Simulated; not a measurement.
# Zn3SeS2: further runs on a relaxed guess, part 2 of 4

Aim: for this structure of Zn3SeS2, compute bands, density of states and charges, tighten the relaxation, test it by its phonons and get its elastic tensor.

DFT PBE, scalar-relativistic, plane waves, PAW. The steps go on from the part before.

### 3 Changing settings: ecutrho_ratio 12, occupations.method cold, occupations.width 0.1

input.yaml reads:

```yaml
crystal:
  lattice:
    - [-1.9587867, 1.9587867, 8.3070959]
    - [1.9587867, -1.9587867, 8.3070959]
    - [1.9587867, 1.9587867, -8.3070959]
  atoms:
    - { symbol: Zn, position: [0.660712, 0.660712, 0.0] }
    - { symbol: Zn, position: [0.0, 0.0, 0.0] }
    - { symbol: Zn, position: [0.339288, 0.339288, 0.0] }
    - { symbol: Se, position: [0.75, 0.25, 0.5] }
    - { symbol: S, position: [0.080347, 0.580347, 0.5] }
    - { symbol: S, position: [0.419653, 0.919653, 0.5] }
basis:
  ecutwfc: 420
  ecutrho_ratio: 12
kpoints:
  mp_grid: { grid: [10, 10, 10] }
hamiltonian:
  xc: pbe
scf:
  occupations: { method: cold, width: 0.1 }
output:
  forces: true
  eigenvalues: true
  stress: true
```

Command:

```
dft run input.yaml --threads 4 --pin off --max-ram 8192MiB --backend cpu --events-out ev --progress --plain --runs-dir out
```

The program printed:

```text
Warning: RAYON_NUM_THREADS=4 ignored (pool sized by the plan → 4); use --threads N
basis.fft_grid_basis auto: the FFT boxes are laid along the combinations [[1, 0, 1], [0, 1, 1], [0, 0, 1]] of the cell's own vectors, 3.918, 3.918 and 8.757 Å long. The dense box has 48×48×108 points. Along the cell's own vectors, as sized, it would have 108×108×108, 5.06 times as many. Of the 8 symmetry operations that the crystal satisfies within crystal.symmetry.tolerance (time reversal apart; of a slab, those that keep its plane) the dense box along the cell's own vectors carries 8, and the one as laid loses 6 of those. basis.fft_grid_basis: typed keeps the cell's own vectors: state it where this run's energies or levels are differenced outside the engine with another run's, or held beside a run that keeps those vectors.
Engine: dft, aarch64-unknown-linux-gnu
Pseudopotentials: kind: paw
Pseudopotential: Zn, paw, valence charge 12, recommended cutoff 420 eV (normal), Zn.paw
Pseudopotential: Se, paw, valence charge 16, recommended cutoff 420 eV (normal), Se.paw
Pseudopotential: S, paw, valence charge 6, recommended cutoff 420 eV (normal), S.paw
Functional definition: PBE
  parameter kappa = 0.804
  parameter beta = 0.06672455060314922
  exchange = pbe_x(kappa = kappa, mu = beta*pi^2/3)
  correlation = pbe_c(beta = beta)
Crystal: 6 atoms, lattice volume = 127.492 Å³
Basis set: ecut = 420 eV, 2527 PW (Γ), FFT grids on a1+a3, a2+a3, a3, exchange–correlation on 96×96×216 points (8 copies of the dense FFT grid, shifted against one another)
Bands: 39, of which v1, the nominal top of the filled ones, is band 32 counted from 1 (31 counted from 0)
Symmetry: 8 space group operations
Space group: I-4m2 (ITA 119), of the structure as read, at distance tolerance 5.0e-5 Å
k-points: 102 of 1000 (time reversal used)
Non-local potential: Zn, projectors of the file, l = 0: 2, l = 1: 2, l = 2: 3, l = 3: 1
Non-local potential: Se, projectors of the file, l = 0: 2, l = 1: 2, l = 2: 3, l = 3: 1
Non-local potential: S, projectors of the file, l = 0: 2, l = 1: 2, l = 2: 2
PAW form: soft (Blöchl's): semilocal exchange-correlation on the pseudo side does not see the compensation charge
PAW one-centre angular grid: Zn, 590 points (default); XC on 64 Gauss nodes
PAW one-centre angular grid: Se, 590 points (default); XC on 64 Gauss nodes
PAW one-centre angular grid: S, 110 points (default); XC on 64 Gauss nodes
Initial density: superposition of atomic densities (neutral atoms: chi_scale 0, normalization atom), corrected by the library's trained network
Initial wavefunctions: pseudopotential atomic-orbital guess
Functional: x = pbe(κ = 0.804, μ = 0.2195149727645171), c = pbe(β = 0.06672455060314922)
SCF iter   1: F=—  HF=-17234.955535 eV  |F-HF|=—  |Δ(HF+E_count)|=         —  Δρ=7.22e-4  dr2=1.09e-3  ethr=1.77e-3  ⟨swp⟩=6.5  Hψ=17436  notcnv=0
preconditioner: auto → Resta (q_TF=auto, 2.432 Å⁻¹)  ε∞=6.1  [insulator: Δε(μ)=1.617 eV  Ē_g=10.704 eV  σ=0.100 eV  W_gap=1.00  n_scr=34 (ndim 8)  ℏωp=24.2 eV  f_vac=0.063  D(μ)=-0.00/eV (n_scr^D=0)  ε∞_Penn≈6.1]
SCF iter   2: F=—  HF=-17234.955397 eV  |F-HF|=—  |Δ(HF+E_count)|=   1.38e-4  S|Δr|=    0.00e0  Δρ=4.85e-4  dr2=4.34e-4  ethr=1.70e-6  ⟨swp⟩=2.0  Hψ=8031  notcnv=0
SCF iter   3: F=—  HF=-17234.955500 eV  |F-HF|=—  |Δ(HF+E_count)|=   1.03e-4  S|Δr|=    0.00e0  Δρ=3.78e-4  dr2=9.45e-5  ethr=6.77e-7  ⟨swp⟩=2.0  Hψ=7074  notcnv=0
automatic band count: iteration 3 solves 38 bands in place of 39: the levels show a gap, and the empty bands left out lie too high to hold charge; the band table lists the bands solved (type scf.n_extra_bands for more)
SCF iter   4: F=—  HF=-17234.955423 eV  |F-HF|=—  |Δ(HF+E_count)|=   7.70e-5  S|Δr|=    0.00e0  Δρ=1.04e-4  dr2=1.42e-5  ethr=1.48e-7  ⟨swp⟩=2.0  Hψ=7074  notcnv=0
SCF iter   5: F=—  HF=-17234.955422 eV  |F-HF|=—  |Δ(HF+E_count)|=   9.74e-7  S|Δr|=    0.00e0  Δρ=4.50e-5  dr2=3.25e-6  ethr=2.22e-8  ⟨swp⟩=2.0  Hψ=7074  notcnv=0
SCF iter   6: F=—  HF=-17234.955424 eV  |F-HF|=—  |Δ(HF+E_count)|=   2.06e-6  S|Δr|=    0.00e0  Δρ=1.89e-5  dr2=7.26e-7  ethr=5.07e-9  ⟨swp⟩=2.0  Hψ=7074  notcnv=0
SCF iter   7: F=-17234.955425 eV  HF=-17234.955425 eV  |F-HF|=1.54e-7  |Δ(HF+E_count)|=   1.02e-6  S|Δr|=    0.00e0  Δρ=6.42e-6  dr2=9.12e-8  ethr=1.56e-10  ⟨swp⟩=4.5  Hψ=17969  notcnv=0
SCF 1 converged in 7 iterations: F = -17234.955425 eV  dr2 = 9.12e-8
SCF converged after 7 iterations
Stability not checked: this state was not tested for a lower state beside it, because cold or Methfessel-Paxton smearing, or corrected tetrahedra, fill the levels in a way that the test cannot read (fill_not_monotonic; see scf.lower_state_search)
Free energy (F): -17234.955425 eV
Harris-Foulkes:  -17234.955425 eV  (|F-HF|=1.54e-7)
Internal energy: -17234.955425 eV  (E = F + TS)
E sigma→0 (E₀):  -17234.955425 eV
Fermi energy:    6.773914 eV
Step filling:    the computed levels leave a gap of 1.6275 eV = 16.3 smearing widths at the electron count; against every level under it full and every level over it empty, smearing changes F+E_penalty+E_count by -1.09e-33 meV and its σ→0 estimate by -9.53e-31 meV
--- Per-component energies (eV) ---
  E_band       = -389.040405
  E_kinetic    = 724.844065
  E_local      = -8868.116091  (includes V_loc(G=0)·N_el)
  E_nonlocal   = 1304.456279
  E_hartree    = 3931.012611
  E_xc         = -709.218122
  E_vxc        = -427.941819  (∫ρ·V_xc dr)
  E_paw        = -8597.225091  (= ΣΔE_a)
  E_vpaw       = -984.318170  (= ΣTr[D̂ρ^β])
  E_aug_tail   = 0.000010  (compensation charges beyond the density's cutoff)
  E_ewald      = -5020.709086
  E_smearing   = 0.000000  (= −TS)
  E_closure    = -0.000000  (closes the sum)
  Σ components = -17234.955425   (vs F -17234.955425, Δ=0.00e0)
--- Forces (eV/Å), atoms counted from 1 ---
  atom   1  Zn     0.00000000     0.00000000    -0.00017462
  atom   2  Zn     0.00000000     0.00000000     0.00000000
  atom   3  Zn     0.00000000     0.00000000     0.00017462
  atom   4  Se    -0.00000000    -0.00000000     0.00000000
  atom   5  S     -0.00000000    -0.00000000    -0.00059334
  atom   6  S     -0.00000000    -0.00000000     0.00059334
  max |Σ_I F_I| component: 7.81e-17 eV/Å
--- Stress (GPa, compression-positive) ---
       -0.000729      -0.000000       0.000000
       -0.000000      -0.000729       0.000000
        0.000000       0.000000      -0.000471
  P = ⅓ Tr σ = -0.0006 GPa (-0.006 kbar)
--- Band table (eV; the first three rows and the last of 102) ---
  k-point 0: bands = ["-40.6856", "-40.6853", "-40.6853", "-40.6711", "-40.6670", "-7.1873", "-6.3934", "-6.3802", "-0.5272", "-0.5240", "-0.5038", "-0.5038", "-0.4415", "-0.3083", "-0.3083", "-0.2591", "-0.2591", "-0.0881", "-0.0716", "-0.0636", "-0.0484", "-0.0203", "-0.0161", "2.2665", "2.3395", "3.9097", "3.9097", "4.3317", "4.3317", "5.8048", "5.8877", "5.8877", "7.5152", "9.5709", "9.6021", "10.0381", "10.1616", "12.0267"]
  k-point 1: bands = ["-40.6856", "-40.6853", "-40.6853", "-40.6711", "-40.6670", "-7.0957", "-6.3570", "-6.3502", "-0.5114", "-0.4951", "-0.4799", "-0.4793", "-0.4100", "-0.3255", "-0.3049", "-0.2619", "-0.2491", "-0.0788", "-0.0674", "-0.0516", "-0.0338", "-0.0199", "-0.0150", "2.0699", "2.1493", "3.6708", "3.8952", "4.1697", "4.3212", "5.0792", "5.5459", "5.6136", "8.4246", "10.1141", "10.1160", "10.4809", "10.5463", "11.5311"]
  k-point 2: bands = ["-40.6855", "-40.6854", "-40.6854", "-40.6709", "-40.6670", "-6.8436", "-6.2740", "-6.2629", "-0.5237", "-0.4357", "-0.4106", "-0.3871", "-0.3519", "-0.3439", "-0.3240", "-0.1920", "-0.1724", "-0.0957", "-0.0549", "-0.0492", "-0.0430", "0.0218", "0.0382", "1.6751", "1.7424", "3.1439", "3.3796", "3.7269", "4.3248", "4.5621", "4.9567", "5.0115", "9.6466", "10.6150", "10.7206", "10.9407", "11.3937", "11.8580"]
  k-point 101: bands = ["-40.6856", "-40.6853", "-40.6853", "-40.6711", "-40.6670", "-6.9695", "-6.9117", "-6.0703", "-0.5325", "-0.5210", "-0.4738", "-0.4738", "-0.4415", "-0.3986", "-0.3986", "-0.1941", "-0.1941", "-0.0906", "-0.0838", "-0.0656", "-0.0384", "-0.0039", "0.1328", "1.3010", "3.6433", "3.6433", "4.1298", "4.1829", "4.9587", "4.9587", "5.4601", "5.4601", "9.0628", "9.3447", "9.3541", "9.6589", "10.9020", "11.0088"]
```

Wall time 11 s (4 threads of Arm Neoverse V2, shared host); peak memory 0.82 GiB.

| run | ending | energy change | pressure (GPa) | gap (eV) | force (eV/Å) | cycles | time |
| --- | --- | --- | --- | --- | --- | --- | --- |
| step 2 | converged | 0 | 0.0 | 1.63 | 0.00 | 7 | 80 s |
| variant | converged | 0.0 meV/atom (σ→0) | 0.0 | 1.63 | 0.00 | 7 | 11 s |

Changing the numerical grids and smearing leaves the energy as it was (0.0 meV/atom).

### 4 A stricter relaxation, on the response runs' mesh and smearing

input.yaml reads:

```yaml
crystal:
  lattice:
    - [-1.9587867, 1.9587867, 8.3070959]
    - [1.9587867, -1.9587867, 8.3070959]
    - [1.9587867, 1.9587867, -8.3070959]
  atoms:
    - { symbol: Zn, position: [0.660712, 0.660712, 0.0] }
    - { symbol: Zn, position: [0.0, 0.0, 0.0] }
    - { symbol: Zn, position: [0.339288, 0.339288, 0.0] }
    - { symbol: Se, position: [0.75, 0.25, 0.5] }
    - { symbol: S, position: [0.080347, 0.580347, 0.5] }
    - { symbol: S, position: [0.419653, 0.919653, 0.5] }
basis:
  ecutwfc: 420
kpoints:
  mp_grid: { grid: [10, 10, 10] }
hamiltonian:
  xc: pbe
scf:
  occupations: { method: fixed }
output:
  forces: true
  stress: true
  eigenvalues: true
relax:
  adjacent_minimum: "off"
  f_tol: 0.001
  max_steps: 60
  cell: { stress_tol: 0.01 }
```

Command:

```
dft run input.yaml --threads 4 --pin off --max-ram 8192MiB --backend cpu --events-out ev --progress --plain --runs-dir out
```

The program printed:

```text
Warning: RAYON_NUM_THREADS=4 ignored (pool sized by the plan → 4); use --threads N
basis.fft_grid_basis auto: the FFT boxes are laid along the combinations [[1, 0, 1], [0, 1, 1], [0, 0, 1]] of the cell's own vectors, 3.918, 3.918 and 8.757 Å long. The dense box has 27×27×60 points. Along the cell's own vectors, as sized, it would have 60×60×60, 4.94 times as many. Of the 8 symmetry operations that the crystal satisfies within crystal.symmetry.tolerance (time reversal apart; of a slab, those that keep its plane) the dense box along the cell's own vectors carries 8, and the one as laid loses 6 of those. basis.fft_grid_basis: typed keeps the cell's own vectors: state it where this run's energies or levels are differenced outside the engine with another run's, or held beside a run that keeps those vectors.
[... 10 set-up lines as earlier in the session ...]
Crystal: 6 atoms, lattice volume = 127.492 Å³
Basis set: ecut = 420 eV, 2527 PW (Γ), FFT grids on a1+a3, a2+a3, a3, exchange–correlation on 54×54×120 points (8 copies of the dense FFT grid, shifted against one another)
Bands: 39, of which v1, the nominal top of the filled ones, is band 32 counted from 1 (31 counted from 0)
[... 2 set-up lines as earlier in the session ...]
k-points: 102 of 1000 (time reversal used)
[... 10 set-up lines as earlier in the session ...]
SCF iter   1: F=—  HF=-17234.955661 eV  |F-HF|=—  |Δ(HF+E_count)|=         —  Δρ=7.43e-4  dr2=1.18e-3  ethr=1.77e-3  ⟨swp⟩=5.1  Hψ=15076  notcnv=0  defer=486
preconditioner: auto → Resta (q_TF=auto, 2.432 Å⁻¹)  ε∞=6.1  [insulator: Δε(μ)=1.617 eV  Ē_g=10.707 eV  n_scr=34 (ndim 8)  ℏωp=24.2 eV  f_vac=0.062  ε∞_Penn≈6.1]
SCF iter   2: F=—  HF=-17234.955434 eV  |F-HF|=—  |Δ(HF+E_count)|=   2.27e-4  Δρ=4.62e-4  dr2=3.96e-4  ethr=1.85e-6  ⟨swp⟩=2.0  Hψ=8240  notcnv=0  defer=509
SCF iter   3: F=—  HF=-17234.955532 eV  |F-HF|=—  |Δ(HF+E_count)|=   9.74e-5  Δρ=3.28e-4  dr2=7.01e-5  ethr=6.18e-7  ⟨swp⟩=2.0  Hψ=7280  notcnv=0  defer=510
SCF iter   4: F=—  HF=-17234.955476 eV  |F-HF|=—  |Δ(HF+E_count)|=   5.63e-5  Δρ=8.91e-5  dr2=9.53e-6  ethr=1.10e-7  ⟨swp⟩=2.0  Hψ=7076  notcnv=0  defer=251
SCF iter   5: F=—  HF=-17234.955442 eV  |F-HF|=—  |Δ(HF+E_count)|=   3.37e-5  Δρ=4.31e-5  dr2=3.59e-6  ethr=1.49e-8  ⟨swp⟩=2.0  Hψ=7076  notcnv=0  defer=251
SCF iter   6: F=—  HF=-17234.955442 eV  |F-HF|=—  |Δ(HF+E_count)|=   3.54e-7  Δρ=1.94e-5  dr2=8.40e-7  ethr=5.60e-9  ⟨swp⟩=2.0  Hψ=7076  notcnv=0  defer=270
SCF iter   7: F=-17234.955443 eV  HF=-17234.955443 eV  |F-HF|=1.01e-7  |Δ(HF+E_count)|=   8.16e-7  Δρ=6.66e-6  dr2=9.45e-8  ethr=1.56e-10  ⟨swp⟩=9.4  Hψ=23068  notcnv=0
SCF 1 converged in 7 iterations: F = -17234.955443 eV  dr2 = 9.45e-8
relax step   1: F+E_penalty+E_count = -17234.95544309 eV  Δ(F+E_penalty+E_count) = +0.000e0 eV  max|allowed force component| = 5.952e-4 eV/Å  Δτ_max = 0.0000 Å  P = -0.001 GPa  Ω = 127.492 Å³  (7 SCF iters, dr2 threshold 1.00e-7 eV, accepted)
Initial density: handed on by an earlier stage of this run
Initial wavefunctions: pseudopotential atomic-orbital guess (no wavefunctions were taken with the density)
iter 1 solved again at ethr=4.45e-8 eV; its pass at ethr=3.10e-3 eV (dr2=2.85e-5 eV) is discarded
SCF iter   1: F=—  HF=-17234.955481 eV  |F-HF|=—  |Δ(HF+E_count)|=         —  Δρ=6.78e-6  dr2=9.80e-8  ethr=4.45e-8  ⟨swp⟩=3.0  Hψ=26116  notcnv=0  defer=500
preconditioner: auto → Resta (q_TF=auto, 2.432 Å⁻¹)  ε∞=6.1  [insulator: Δε(μ)=1.627 eV  Ē_g=10.704 eV  n_scr=34 (ndim 8)  ℏωp=24.2 eV  f_vac=0.060  ε∞_Penn≈6.1]
SCF iter   2: F=—  HF=-17234.955443 eV  |F-HF|=—  |Δ(HF+E_count)|=   3.75e-5  Δρ=4.55e-6  dr2=4.38e-8  ethr=1.53e-10  ⟨swp⟩=2.0  Hψ=7076  notcnv=0  defer=422
SCF iter   3: F=—  HF=-17234.955443 eV  |F-HF|=—  |Δ(HF+E_count)|=   6.95e-8  Δρ=2.24e-6  dr2=1.27e-8  ethr=6.84e-11  ⟨swp⟩=2.0  Hψ=5788  notcnv=0  defer=422
SCF iter   4: F=—  HF=-17234.955443 eV  |F-HF|=—  |Δ(HF+E_count)|=   2.56e-8  Δρ=1.00e-6  dr2=8.00e-10  ethr=1.99e-11  ⟨swp⟩=2.0  Hψ=6597  notcnv=0  defer=423
SCF iter   5: F=—  HF=-17234.955443 eV  |F-HF|=—  |Δ(HF+E_count)|=  3.64e-11  Δρ=4.66e-7  dr2=1.95e-10  ethr=1.25e-12  ⟨swp⟩=2.0  Hψ=6264  notcnv=0  defer=423
SCF iter   6: F=—  HF=-17234.955443 eV  |F-HF|=—  |Δ(HF+E_count)|=  1.82e-11  Δρ=1.33e-7  dr2=2.55e-11  ethr=1.00e-12  ⟨swp⟩=2.0  Hψ=5016  notcnv=0  defer=423
SCF iter   7: F=—  HF=-17234.955443 eV  |F-HF|=—  |Δ(HF+E_count)|=  2.55e-11  Δρ=3.57e-8  dr2=3.38e-12  ethr=1.00e-12  ⟨swp⟩=1.0  Hψ=3812  notcnv=0  defer=423
SCF iter   8: F=-17234.955443 eV  HF=-17234.955443 eV  |F-HF|=0.00e0  |Δ(HF+E_count)|=  3.64e-12  Δρ=1.40e-8  dr2=2.74e-13  ethr=1.00e-12  ⟨swp⟩=11.3  Hψ=21483  notcnv=0
SCF 2 converged in 8 iterations: F = -17234.955443 eV  dr2 = 2.74e-13
relax step   2: F+E_penalty+E_count = -17234.95544314 eV  Δ(F+E_penalty+E_count) = -4.921e-8 eV  max|allowed force component| = 5.999e-4 eV/Å  Δτ_max = 0.0000 Å  P = -0.000 GPa  Ω = 127.492 Å³  stress off target by 4.96e-4 GPa  SCF on the basis re-selected at this cell (its energy is not comparable with the rows above)  (8 SCF iters)
basis re-selected at this cell: Δ(F+E_penalty+E_count) = -4.921e-8 eV, ΔP = +0.000 GPa vs the last step (what re-selecting the basis moved, of the pressure what is left beyond the Pulay correction that the steps carried, after the strain that the cell walked since its last selection, with what the two solves' SCF thresholds leave and, on support functions, any second-order correction that the steps lacked; it is no measure of the basis error at this ecutwfc). This SCF's stress stands 4.96e-4 GPa from its target on what of the cell is left free (relax.cell.stress_tol is 1.00e-2 GPa) and its largest allowed force component is 6.00e-4 eV/Å (relax.f_tol is 1.00e-3 eV/Å): within both
SCF converged after 8 iterations
Free energy (F): -17234.955443 eV
Harris-Foulkes:  -17234.955443 eV  (|F-HF|=0.00e0)
Internal energy: -17234.955443 eV  (E = F + TS)
E sigma→0 (E₀):  -17234.955443 eV
Fermi energy:    5.887608 eV
--- Per-component energies (eV) ---
  E_band       = -389.049806
  E_kinetic    = 724.844501
  E_local      = -8868.119160  (includes V_loc(G=0)·N_el)
  E_nonlocal   = 1304.456739
  E_hartree    = 3931.016209
  E_xc         = -709.218179
  E_vxc        = -427.941892  (∫ρ·V_xc dr)
  E_paw        = -8597.224882  (= ΣΔE_a)
  E_vpaw       = -984.320834  (= ΣTr[D̂ρ^β])
  E_aug_tail   = -0.001586  (compensation charges beyond the density's cutoff)
  E_ewald      = -5020.709086
  E_smearing   = -0.000000  (= −TS)
  E_closure    = 0.000000  (closes the sum)
  Σ components = -17234.955443   (vs F -17234.955443, Δ=0.00e0)
--- Forces (eV/Å), atoms counted from 1 ---
  atom   1  Zn     0.00000000     0.00000000    -0.00017517
  atom   2  Zn     0.00000000     0.00000000    -0.00000000
  atom   3  Zn     0.00000000     0.00000000     0.00017517
  atom   4  Se    -0.00000000    -0.00000000     0.00000000
  atom   5  S     -0.00000000    -0.00000000    -0.00059993
  atom   6  S     -0.00000000    -0.00000000     0.00059993
  max |Σ_I F_I| component: 7.76e-17 eV/Å
--- Stress (GPa, compression-positive) ---
       -0.000496      -0.000000       0.000000
       -0.000000      -0.000496       0.000000
        0.000000       0.000000      -0.000214
  P = ⅓ Tr σ = -0.0004 GPa (-0.004 kbar)
--- Band table (eV; the first three rows and the last of 102) ---
  k-point 0: bands = ["-40.6858", "-40.6855", "-40.6855", "-40.6713", "-40.6672", "-7.1875", "-6.3936", "-6.3803", "-0.5273", "-0.5242", "-0.5039", "-0.5039", "-0.4417", "-0.3084", "-0.3084", "-0.2593", "-0.2593", "-0.0882", "-0.0718", "-0.0637", "-0.0486", "-0.0205", "-0.0162", "2.2664", "2.3394", "3.9096", "3.9096", "4.3316", "4.3316", "5.8047", "5.8876", "5.8876", "7.5150", "9.5707", "9.6019", "10.0378", "10.1615", "12.0267", "12.0267"]
  k-point 1: bands = ["-40.6858", "-40.6855", "-40.6855", "-40.6713", "-40.6672", "-7.0959", "-6.3571", "-6.3503", "-0.5115", "-0.4952", "-0.4800", "-0.4794", "-0.4101", "-0.3257", "-0.3051", "-0.2621", "-0.2493", "-0.0790", "-0.0676", "-0.0518", "-0.0340", "-0.0201", "-0.0151", "2.0697", "2.1492", "3.6707", "3.8951", "4.1696", "4.3211", "5.0791", "5.5458", "5.6135", "8.4244", "10.1139", "10.1159", "10.4806", "10.5462", "11.5310", "12.4268"]
  k-point 2: bands = ["-40.6857", "-40.6855", "-40.6855", "-40.6711", "-40.6672", "-6.8437", "-6.2741", "-6.2630", "-0.5238", "-0.4359", "-0.4107", "-0.3872", "-0.3521", "-0.3440", "-0.3242", "-0.1922", "-0.1726", "-0.0959", "-0.0551", "-0.0493", "-0.0432", "0.0217", "0.0381", "1.6750", "1.7423", "3.1437", "3.3795", "3.7267", "4.3247", "4.5620", "4.9566", "5.0114", "9.6464", "10.6148", "10.7205", "10.9406", "11.3935", "11.8577", "12.3775"]
  k-point 101: bands = ["-40.6858", "-40.6855", "-40.6855", "-40.6713", "-40.6672", "-6.9696", "-6.9119", "-6.0704", "-0.5326", "-0.5211", "-0.4740", "-0.4740", "-0.4417", "-0.3988", "-0.3988", "-0.1942", "-0.1942", "-0.0908", "-0.0840", "-0.0658", "-0.0386", "-0.0041", "0.1326", "1.3009", "3.6432", "3.6432", "4.1297", "4.1828", "4.9586", "4.9586", "5.4600", "5.4600", "9.0626", "9.3445", "9.3539", "9.6588", "10.9018", "11.0087", "13.0405"]
--- Relaxed structure (1 steps of the walk, 1 accepted, 1 SCFs on fresh bases) ---
  F+E_penalty+E_count = -17234.95544314 eV   max|allowed force component| = 5.999e-4 eV/Å   (the final SCF, on the basis selected at the relaxed cell)
  cell:  # Å, volume = 127.4922 Å³
    - [-1.9587867, 1.9587867, 8.3070959]
    - [1.9587867, -1.9587867, 8.3070959]
    - [1.9587867, 1.9587867, -8.3070959]
  atoms:
    - { symbol: Zn, position: [0.660712, 0.660712, 0.0] }
    - { symbol: Zn, position: [0.0, 0.0, 0.0] }
    - { symbol: Zn, position: [0.339288, 0.339288, 0.0] }
    - { symbol: Se, position: [0.75, 0.25, 0.49999999999999994] }
    - { symbol: S, position: [0.08034700000000002, 0.580347, 0.5] }
    - { symbol: S, position: [0.419653, 0.919653, 0.4999999999999999] }
```

Run time: 28 s. Hardware: 4 threads of Arm Neoverse V2, shared host; peak memory 0.69 GiB.

Relaxation path:

```csv
step,E - E(step 1) (eV/cell),largest force component (eV/Å),pressure (GPa),volume (Å³)
1,0.0000,0.0006,0.00,127.49
2,0.0000,0.0006,0.00,127.49
```

Step 1 is the start. Step 2 repeats the geometry before it on a plane-wave basis chosen anew for that cell, so its energy need not be comparable with the rows above.

Lengths and angles in the start's conventional setting:

|  | before | after | change |
| --- | --- | --- | --- |
| a (Å) | 3.918 | 3.918 | 0.0 % |
| b (Å) | 3.918 | 3.918 | 0.0 % |
| c (Å) | 16.614 | 16.614 | 0.0 % |
| volume (Å³/atom) | 21.25 | 21.25 | 0.0 % |
| shortest distance (Å) | 2.370 | 2.370 | 0.0 % |
| space group (0.01 Å) | I-4m2 | I-4m2 | same |

Forces and stress were held to the start's 8 operations: a distortion of lower symmetry was not tested.

[end of part 2 of 4]
